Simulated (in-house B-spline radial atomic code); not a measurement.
# No³⁺: numerical settings, good and bad

Aim: try No³⁺ with numerical settings changed, some of them on purpose beyond sense, against a run with standard settings.

Program: in-house B-spline radial atomic code version 1. Level of theory: scalar-relativistic (spin-free one-electron X2C) PBE, spin-polarised, spherical fractional occupations, Fermi nucleus, basis-set limit. These are calculated values, not measurements, unless marked.

## (1) The atom as given

* element: nobelium (Z = 102)
* charge: +3
* electrons: 99
* configuration: [Rn] 5f13
* Hamiltonian: scalar-relativistic (X2C)
* nucleus: Fermi, rms radius 5.899 fm

The outer shells:

[Rn] 5f13
```
[Rn] core
5f [↑↓][↑↓][↑↓][↑↓][↑↓][↑↓][↑ ]
```

Where spins are not typed, each open shell is filled with up spins first.

A run counts as converged when the orbital gradient is under the tolerance times 102 hartree (or under the basis's noise floor) and the energy moved by less than 1e-8 hartree times the root of its size. Energy differences under 1e-04 hartree are noise.

Settings of the run:

```ini
Z = 102
electrons = 99.0
configuration = [Rn] 5f13
hamiltonian = x2c
method = pbe,pbe
spin_polarised = True
nucleus = fermi
rms_radius = 5.8989240695087215
mass_number = 259
atomic_mass = 259.100998364
speed_of_light = 137.035999084
knot_spacing = 0.22
spline_order = 8
gauss_points = 12
box_radius = 16.22
max_iterations = 70
damping = 0.5
damped_steps = 3
diis_vectors = 10
tolerance = 1e-08
start = Thomas-Fermi
```

From the earlier run of the reference: total energy -36599.331338 hartree. Levels, eight at most:

```csv
orbital,occupation,energy (eV),<r> (bohr)
5d up,5,-177.82,0.7159
5d down,5,-177.17,0.7157
6s up,1,-93.635,1.196
6s down,1,-93.112,1.197
6p up,3,-55.205,1.496
6p down,3,-54.844,1.499
5f up,7,-36.741,1.007
5f down,6,-36.129,1.010
```

## (2) Spline order 7; Gauss points an interval 5; cap on iterations 60; number of DIIS vectors 2

Changes to the settings of step 1:

```diff
@@ -12,9 +12,9 @@
 knot_spacing = 0.22
-spline_order = 8
-gauss_points = 12
+spline_order = 7
+gauss_points = 5
 box_radius = 16.22
-max_iterations = 70
+max_iterations = 60
 damping = 0.5
 damped_steps = 3
-diis_vectors = 10
+diis_vectors = 2
 tolerance = 1e-08
```

On the command line:

```
$ python run_scf.py task.json out
```

task.json lists these runs, among others, and the program works through them in turn.

Main fields of the result record, rounded:

```text
status: converged
scf [iteration, energy, orbital gradient]:
  - [1, -36592.9538415, 2.19]
  - [2, -36596.1544808, 0.34]
  - [3, -36599.1651147, 0.116]
  - [4, -36599.3157581, 0.034]
  - [5, -36599.3030921, 0.0281]
  - [6, -36599.3098093, 0.0254]
  - [7, -36599.3303141, 0.00551]
  - [8, -36599.3304379, 0.00526]
  - [9, -36599.3313463, 0.000335]
  - [10, -36599.3313456, 0.000277]
  - [11, -36599.3313465, 0.000217]
  - [12, -36599.3313481, 5.17e-05]
  - [13, -36599.3313479, 7.87e-05]
  - [14, -36599.3313481, 1.57e-05]
  - [15, -36599.3313481, 1.22e-05]
  - [16, -36599.3313481, 1.88e-05]
  - [17, -36599.3313481, 2.83e-06]
  - [18, -36599.3313481, 2.23e-06]
  - [19, -36599.3313481, 2.03e-07]
energy [hartree]: {"total": -36599.3313481, "kinetic": 47881.2893512, "nuclear": -97291.1714983, "coulomb": 13404.2702384, "xc": -593.719439447}
orbitals [hartree, bohr; first row names the columns]:
  - ["name", "occ", "eps", "<r>"]
  - ["1s up", 1.0, -5482.3277, 0.010608]
  - ["1s down", 1.0, -5482.3277, 0.010608]
  - ["2s up", 1.0, -1068.2927, 0.047544]
  - ["2s down", 1.0, -1068.2925, 0.047544]
  - ["2p up", 3.0, -860.92402, 0.045879]
  - ["2p down", 3.0, -860.9238, 0.045879]
  - ["3s up", 1.0, -279.11191, 0.12527]
  - ["3s down", 1.0, -279.10597, 0.12527]
  - ["3p up", 3.0, -222.62948, 0.13131]
  - ["3p down", 3.0, -222.62315, 0.13131]
  - ["3d up", 5.0, -177.03377, 0.12149]
  - ["3d down", 5.0, -177.02869, 0.12149]
  - ["4s up", 1.0, -75.939324, 0.27006]
  - ["4s down", 1.0, -75.935622, 0.27007]
  - ["4p up", 3.0, -57.44982, 0.29395]
  - ["4p down", 3.0, -57.446766, 0.29395]
  - ["4d up", 5.0, -40.305411, 0.3057]
  - ["4d down", 5.0, -40.301991, 0.30569]
  - ["5s up", 1.0, -18.418196, 0.54642]
  - ["5s down", 1.0, -18.401312, 0.54626]
  - ["5p up", 3.0, -12.411026, 0.6179]
  - ["5p down", 3.0, -12.389985, 0.6177]
  - ["4f up", 7.0, -23.839546, 0.29485]
  - ["4f down", 7.0, -23.833968, 0.29484]
  - ["5d up", 5.0, -6.5348642, 0.71586]
  - ["5d down", 5.0, -6.5109425, 0.71571]
  - ["6s up", 1.0, -3.4410401, 1.1956]
  - ["6s down", 1.0, -3.4217995, 1.1972]
  - ["6p up", 3.0, -2.0287619, 1.4956]
  - ["6p down", 3.0, -2.0154717, 1.4992]
  - ["5f up", 7.0, -1.3502117, 1.0069]
  - ["5f down", 6.0, -1.3277133, 1.0103]
sum_r [bohr^k]: {"-1": 1018.752, "1": 48.57828, "2": 46.96833}
energy_minus_base [hartree]: -1.04788851e-05
```

Wall time 0.44 s (1 thread, shared host).

energy_minus_base is the energy less that of the reference run.

## (3) Knot spacing (logarithmic) 0.3; cap on iterations 60; convergence tolerance 1e-05; starting potential bare nucleus

Settings of the run:

```ini
Z = 102
electrons = 99.0
configuration = [Rn] 5f13
hamiltonian = x2c
method = pbe,pbe
spin_polarised = True
nucleus = fermi
rms_radius = 5.8989240695087215
mass_number = 259
atomic_mass = 259.100998364
speed_of_light = 137.035999084
knot_spacing = 0.3
spline_order = 8
gauss_points = 12
box_radius = 16.22
max_iterations = 60
damping = 0.5
damped_steps = 3
diis_vectors = 10
tolerance = 1e-05
start = bare nucleus
```

Result record:

```text
status: converged
scf [iteration, energy, orbital gradient]:
  - [1, -32282.3641754, 40.4]
  - [2, -32676.4165954, 18.4]
  - [3, -36525.5084088, 3.26]
  - [4, -36584.3733107, 1.3]
  - [5, -36517.9548749, 1.57]
  - [6, -36582.007152, 0.988]
  - [7, -36597.10413, 0.377]
  - [8, -36599.3158674, 0.0301]
  - [9, -36599.3293327, 0.00992]
  - [10, -36599.3310452, 0.00105]
  - [11, -36599.3310679, 0.000152]
  - [12, -36599.3310684, 2.42e-06]
energy [hartree]: {"total": -36599.3310684, "kinetic": 47881.2909762, "nuclear": -97291.1725797, "coulomb": 13404.2697228, "xc": -593.719187664}
orbitals [hartree, bohr; first row names the columns]:
  - ["name", "occ", "eps", "<r>"]
  - ["1s up", 1.0, -5482.3277, 0.010608]
  - ["1s down", 1.0, -5482.3277, 0.010608]
  - ["2s up", 1.0, -1068.2927, 0.047544]
  - ["2s down", 1.0, -1068.2925, 0.047544]
  - ["2p up", 3.0, -860.92401, 0.045879]
  - ["2p down", 3.0, -860.9238, 0.045879]
  - ["3s up", 1.0, -279.1119, 0.12527]
  - ["3s down", 1.0, -279.10596, 0.12527]
  - ["3p up", 3.0, -222.62947, 0.13131]
  - ["3p down", 3.0, -222.62314, 0.13131]
  - ["3d up", 5.0, -177.03377, 0.12149]
  - ["3d down", 5.0, -177.02869, 0.12149]
  - ["4s up", 1.0, -75.939322, 0.27006]
  - ["4s down", 1.0, -75.93562, 0.27007]
  - ["4p up", 3.0, -57.449822, 0.29395]
  - ["4p down", 3.0, -57.446768, 0.29395]
  - ["4d up", 5.0, -40.305419, 0.3057]
  - ["4d down", 5.0, -40.301999, 0.30569]
  - ["5s up", 1.0, -18.418199, 0.54642]
  - ["5s down", 1.0, -18.401314, 0.54626]
  - ["5p up", 3.0, -12.411032, 0.6179]
  - ["5p down", 3.0, -12.389991, 0.6177]
  - ["4f up", 7.0, -23.839557, 0.29485]
  - ["4f down", 7.0, -23.833979, 0.29484]
  - ["5d up", 5.0, -6.5348706, 0.71586]
  - ["5d down", 5.0, -6.5109491, 0.71571]
  - ["6s up", 1.0, -3.4410386, 1.1956]
  - ["6s down", 1.0, -3.4217978, 1.1972]
  - ["6p up", 3.0, -2.0287636, 1.4956]
  - ["6p down", 3.0, -2.0154733, 1.4992]
  - ["5f up", 7.0, -1.3502166, 1.0069]
  - ["5f down", 6.0, -1.3277184, 1.0103]
sum_r [bohr^k]: {"-1": 1018.752, "1": 48.5783, "2": 46.96842}
energy_minus_base [hartree]: 0.000269250449
```

It took 0.26 s on 1 thread, shared host.

## (4) Spline order 7; first knot 0.00294; cap on iterations 75

Settings of the run:

```ini
Z = 102
electrons = 99.0
configuration = [Rn] 5f13
hamiltonian = x2c
method = pbe,pbe
spin_polarised = True
nucleus = fermi
rms_radius = 5.8989240695087215
mass_number = 259
atomic_mass = 259.100998364
speed_of_light = 137.035999084
knot_spacing = 0.22
spline_order = 7
gauss_points = 12
box_radius = 16.22
first_knot = 0.00294
max_iterations = 75
damping = 0.5
damped_steps = 3
diis_vectors = 10
tolerance = 1e-08
start = Thomas-Fermi
```

Result record:

```text
status: converged
scf [iteration, energy, orbital gradient]:
  - [1, -36580.9187566, 2.13]
  - [2, -36584.1115616, 0.34]
  - [3, -36587.1290777, 0.118]
  - [4, -36587.2798532, 0.0337]
  - [5, -36587.2672209, 0.0289]
  - [6, -36587.2739505, 0.0254]
  - [7, -36587.2952286, 0.00268]
  - [8, -36587.2954514, 6.71e-05]
  - [9, -36587.2954515, 9.4e-06]
  - [10, -36587.2954515, 2.91e-07]
energy [hartree]: {"total": -36587.2954515, "kinetic": 47730.4525636, "nuclear": -97127.7759099, "coulomb": 13403.3853179, "xc": -593.357423057}
orbitals [hartree, bohr; first row names the columns]:
  - ["name", "occ", "eps", "<r>"]
  - ["1s up", 1.0, -5477.7364, 0.01062]
  - ["1s down", 1.0, -5477.7364, 0.01062]
  - ["2s up", 1.0, -1067.4321, 0.047577]
  - ["2s down", 1.0, -1067.4319, 0.047577]
  - ["2p up", 3.0, -860.93761, 0.045879]
  - ["2p down", 3.0, -860.9374, 0.045879]
  - ["3s up", 1.0, -278.90429, 0.12534]
  - ["3s down", 1.0, -278.89834, 0.12534]
  - ["3p up", 3.0, -222.63375, 0.13131]
  - ["3p down", 3.0, -222.62742, 0.13131]
  - ["3d up", 5.0, -177.04047, 0.12149]
  - ["3d down", 5.0, -177.03538, 0.12149]
  - ["4s up", 1.0, -75.880902, 0.27018]
  - ["4s down", 1.0, -75.877205, 0.27018]
  - ["4p up", 3.0, -57.45133, 0.29395]
  - ["4p down", 3.0, -57.448276, 0.29395]
  - ["4d up", 5.0, -40.307461, 0.30569]
  - ["4d down", 5.0, -40.304041, 0.30568]
  - ["5s up", 1.0, -18.401897, 0.54665]
  - ["5s down", 1.0, -18.384995, 0.54648]
  - ["5p up", 3.0, -12.411476, 0.61789]
  - ["5p down", 3.0, -12.390434, 0.61769]
  - ["4f up", 7.0, -23.841111, 0.29484]
  - ["4f down", 7.0, -23.835533, 0.29483]
  - ["5d up", 5.0, -6.5353635, 0.71584]
  - ["5d down", 5.0, -6.5114402, 0.71569]
  - ["6s up", 1.0, -3.437751, 1.1962]
  - ["6s down", 1.0, -3.4185246, 1.1978]
  - ["6p up", 3.0, -2.0288458, 1.4955]
  - ["6p down", 3.0, -2.0155567, 1.4992]
  - ["5f up", 7.0, -1.3504382, 1.0069]
  - ["5f down", 6.0, -1.3279383, 1.0102]
sum_r [bohr^k]: {"-1": 1015.578, "1": 48.57884, "2": 46.96864}
energy_minus_base [hartree]: 12.0358861
```

Run time: 0.19 s. Hardware: 1 thread, shared host.

## (5) Knot spacing (logarithmic) 0.55; cap on iterations 75; number of damped steps 0; starting potential bare nucleus

Settings of the run:

```ini
Z = 102
electrons = 99.0
configuration = [Rn] 5f13
hamiltonian = x2c
method = pbe,pbe
spin_polarised = True
nucleus = fermi
rms_radius = 5.8989240695087215
mass_number = 259
atomic_mass = 259.100998364
speed_of_light = 137.035999084
knot_spacing = 0.55
spline_order = 8
gauss_points = 12
box_radius = 16.22
max_iterations = 75
damping = 0.5
damped_steps = 0
diis_vectors = 10
tolerance = 1e-08
start = bare nucleus
```

Result record:

```text
status: converged
warnings: ["5s up reaches the box edge", "5s down reaches the box edge"]
scf [iteration, energy, orbital gradient]:
  - [1, -32094.3701343, 62.9]
  - [2, -32712.8814349, 30.9]
  - [3, -36186.7861572, 14.1]
  - [4, -36578.1788109, 2.2]
  - [5, -36590.0992784, 0.607]
  - [6, -36590.7133183, 0.0893]
  - [7, -36590.7358575, 0.0586]
  - [8, -36590.7597413, 0.00344]
  - [9, -36590.7598137, 4.87e-05]
  - [10, -36590.7598138, 1.25e-06]
  - [11, -36590.7598137, 4.72e-05]
  - [12, -36590.7598138, 1.35e-06]
  - [13, -36590.7598138, 1.39e-07]
energy [hartree]: {"total": -36590.7598138, "kinetic": 47851.7932047, "nuclear": -97226.9692174, "coulomb": 13377.2552504, "xc": -592.839051445}
orbitals [hartree, bohr; first row names the columns]:
  - ["name", "occ", "eps", "<r>"]
  - ["1s up", 1.0, -5482.945, 0.010608]
  - ["1s down", 1.0, -5482.945, 0.010608]
  - ["2s up", 1.0, -1068.8855, 0.047555]
  - ["2s down", 1.0, -1068.8853, 0.047555]
  - ["2p up", 3.0, -861.54016, 0.045882]
  - ["2p down", 3.0, -861.53993, 0.045882]
  - ["3s up", 1.0, -279.39988, 0.12586]
  - ["3s down", 1.0, -279.39387, 0.12586]
  - ["3p up", 3.0, -222.97612, 0.13205]
  - ["3p down", 3.0, -222.96969, 0.13204]
  - ["3d up", 5.0, -177.62788, 0.1217]
  - ["3d down", 5.0, -177.62272, 0.1217]
  - ["4s up", 1.0, -75.46606, 0.27675]
  - ["4s down", 1.0, -75.462714, 0.27675]
  - ["4p up", 3.0, -57.374746, 0.29755]
  - ["4p down", 3.0, -57.37191, 0.29755]
  - ["4d up", 5.0, -40.482462, 0.3057]
  - ["4d down", 5.0, -40.479077, 0.30569]
  - ["5s up", 1.0, -18.102317, 0.55993]
  - ["5s down", 1.0, -18.084387, 0.55982]
  - ["5p up", 3.0, -12.369483, 0.61975]
  - ["5p down", 3.0, -12.348255, 0.61957]
  - ["4f up", 7.0, -24.113364, 0.29341]
  - ["4f down", 7.0, -24.107707, 0.2934]
  - ["5d up", 5.0, -6.5481266, 0.71516]
  - ["5d down", 5.0, -6.5242077, 0.715]
  - ["6s up", 1.0, -3.3811797, 1.2076]
  - ["6s down", 1.0, -3.3618279, 1.2094]
  - ["6p up", 3.0, -2.0249095, 1.4976]
  - ["6p down", 3.0, -2.0117089, 1.5013]
  - ["5f up", 7.0, -1.3615007, 1.0025]
  - ["5f down", 6.0, -1.3389147, 1.0058]
sum_r [bohr^k]: {"-1": 1018.123, "1": 48.61095, "2": 47.00569}
energy_minus_base [hartree]: 8.57152391
```

Run time: 0.2 s. Hardware: 1 thread, shared host.

It converged, but the warnings show orbitals that are unbound or carry amplitude at the edge of the box (from a small box or a coarse basis), so the numbers can't be trusted as the atom's.

## (6) Configuration [Rn] 5f13 8s2 8p6

Settings of the run:

```ini
Z = 102
electrons = 107.0
configuration = [Rn] 5f13 8s2 8p6
hamiltonian = x2c
method = pbe,pbe
spin_polarised = True
nucleus = fermi
rms_radius = 5.8989240695087215
mass_number = 259
atomic_mass = 259.100998364
speed_of_light = 137.035999084
knot_spacing = 0.22
spline_order = 8
gauss_points = 12
box_radius = 16.22
max_iterations = 75
damping = 0.5
damped_steps = 3
diis_vectors = 10
tolerance = 1e-08
start = Thomas-Fermi
```

Result record:

```text
status: converged
warnings: ["8s up has a positive eigenvalue: unbound, held by the box", "8s down has a positive eigenvalue: unbound, held by the box", "8p up has a positive eigenvalue: unbound, held by the box", "8p down has a positive eigenvalue: unbound, held by the box"]
scf [iteration, energy, orbital gradient]:
  - [1, -36595.9108452, 2.22]
  - [2, -36596.7581184, 0.317]
  - [3, -36598.8552958, 0.125]
  - [4, -36599.2741596, 0.041]
  - [5, -36599.1742164, 0.0647]
  - [6, -36599.3170605, 0.018]
  - [7, -36599.3286274, 0.00222]
  - [8, -36599.3288019, 0.000114]
  - [9, -36599.3288027, 3.67e-05]
  - [10, -36599.328803, 1.41e-05]
  - [11, -36599.328803, 1.52e-06]
  - [12, -36599.328803, 5.6e-07]
energy [hartree]: {"total": -36599.328803, "kinetic": 47882.3292071, "nuclear": -97385.275351, "coulomb": 13498.0939985, "xc": -594.4766576}
orbitals [hartree, bohr; first row names the columns]:
  - ["name", "occ", "eps", "<r>"]
  - ["1s up", 1.0, -5481.4061, 0.010608]
  - ["1s down", 1.0, -5481.4061, 0.010608]
  - ["2s up", 1.0, -1067.3727, 0.047544]
  - ["2s down", 1.0, -1067.3725, 0.047544]
  - ["2p up", 3.0, -860.00396, 0.045879]
  - ["2p down", 3.0, -860.00374, 0.045879]
  - ["3s up", 1.0, -278.193, 0.12527]
  - ["3s down", 1.0, -278.18706, 0.12527]
  - ["3p up", 3.0, -221.71058, 0.13131]
  - ["3p down", 3.0, -221.70426, 0.13131]
  - ["3d up", 5.0, -176.11487, 0.12149]
  - ["3d down", 5.0, -176.10979, 0.12149]
  - ["4s up", 1.0, -75.020558, 0.27006]
  - ["4s down", 1.0, -75.016858, 0.27007]
  - ["4p up", 3.0, -56.531067, 0.29395]
  - ["4p down", 3.0, -56.528014, 0.29395]
  - ["4d up", 5.0, -39.386688, 0.3057]
  - ["4d down", 5.0, -39.383269, 0.30569]
  - ["5s up", 1.0, -17.49975, 0.54642]
  - ["5s down", 1.0, -17.482881, 0.54626]
  - ["5p up", 3.0, -11.492527, 0.61789]
  - ["5p down", 3.0, -11.471506, 0.61769]
  - ["4f up", 7.0, -22.920899, 0.29485]
  - ["4f down", 7.0, -22.915326, 0.29484]
  - ["5d up", 5.0, -5.6163063, 0.71586]
  - ["5d down", 5.0, -5.5924073, 0.71571]
  - ["6s up", 1.0, -2.5232142, 1.1962]
  - ["6s down", 1.0, -2.5039983, 1.1979]
  - ["6p up", 3.0, -1.1136966, 1.4999]
  - ["6p down", 3.0, -1.100469, 1.5036]
  - ["5f up", 7.0, -0.43247616, 1.0092]
  - ["5f down", 6.0, -0.41002999, 1.0127]
  - ["8s up", 1.0, 0.31140256, 8.5508]
  - ["8s down", 1.0, 0.31194768, 8.6097]
  - ["8p up", 3.0, 0.34145398, 10.46]
  - ["8p down", 3.0, 0.3414955, 10.482]
sum_r [bohr^k]: {"-1": 1019.675, "1": 128.6218, "2": 910.4931}
energy_minus_base [hartree]: 0.00253467076
```

Run time: 0.36 s. Hardware: 1 thread, shared host.

It converged, but the warnings show orbitals that are unbound or carry amplitude at the edge of the box (from a small box or a coarse basis), so the numbers can't be trusted as the atom's.

## (7) Another Hamiltonian or method

Settings of the run:

```ini
Z = 102
electrons = 99.0
configuration = [Rn] 5f13
hamiltonian = dirac
method = revtpss,revtpss
spin_polarised = False
nucleus = fermi
rms_radius = 5.8989240695087215
mass_number = 259
atomic_mass = 259.100998364
speed_of_light = 137.035999084
knot_spacing = 0.22
spline_order = 8
gauss_points = 12
box_radius = 16.22
max_iterations = 70
damping = 0.5
damped_steps = 3
diis_vectors = 10
tolerance = 1e-08
start = Thomas-Fermi
```

Result record:

```text
status: refused
warnings: ["error: meta-GGAs are not served with the Dirac Hamiltonian"]
```

Wall time 0.01 s (1 thread, shared host).

Meta-GGA runs start from a PBE run whose iterations are not counted.

The program refused this input: this program has no meta-GGA with the Dirac Hamiltonian. To mend it, take X2C, or a GGA.

## (8) What each setting did

| run | outcome | iterations | energy less the reference (hartree) |
| --- | --- | --- | --- |
| reference | converged | 10 | 0 |
| spline order 7; Gauss points an interval 5; cap on iterations 60; number of DIIS vectors 2 | converged | 19 | below noise |
| knot spacing (logarithmic) 0.3; cap on iterations 60; convergence tolerance 1e-05; starting potential bare nucleus | converged | 12 | +0.000269 |
| spline order 7; first knot 0.00294; cap on iterations 75 | converged | 10 | +12 |
| knot spacing (logarithmic) 0.55; cap on iterations 75; number of damped steps 0; starting potential bare nucleus | converged | 13 | +8.57 |
| Configuration [Rn] 5f13 8s2 8p6 | converged | 12 | other system or model |
| Another Hamiltonian or method | refused | - | - |

**Reading.** Of 6 changed inputs, 1 gave the reference energy within 1e-04 hartree, 3 converged to another value, 1 changed the system or the model and 1 met a refusal. The worst converged miss is +12 hartree (spline order 7; first knot 0.00294; cap on iterations 75): that the iterations converge says nothing of the basis, the quadrature or the box.
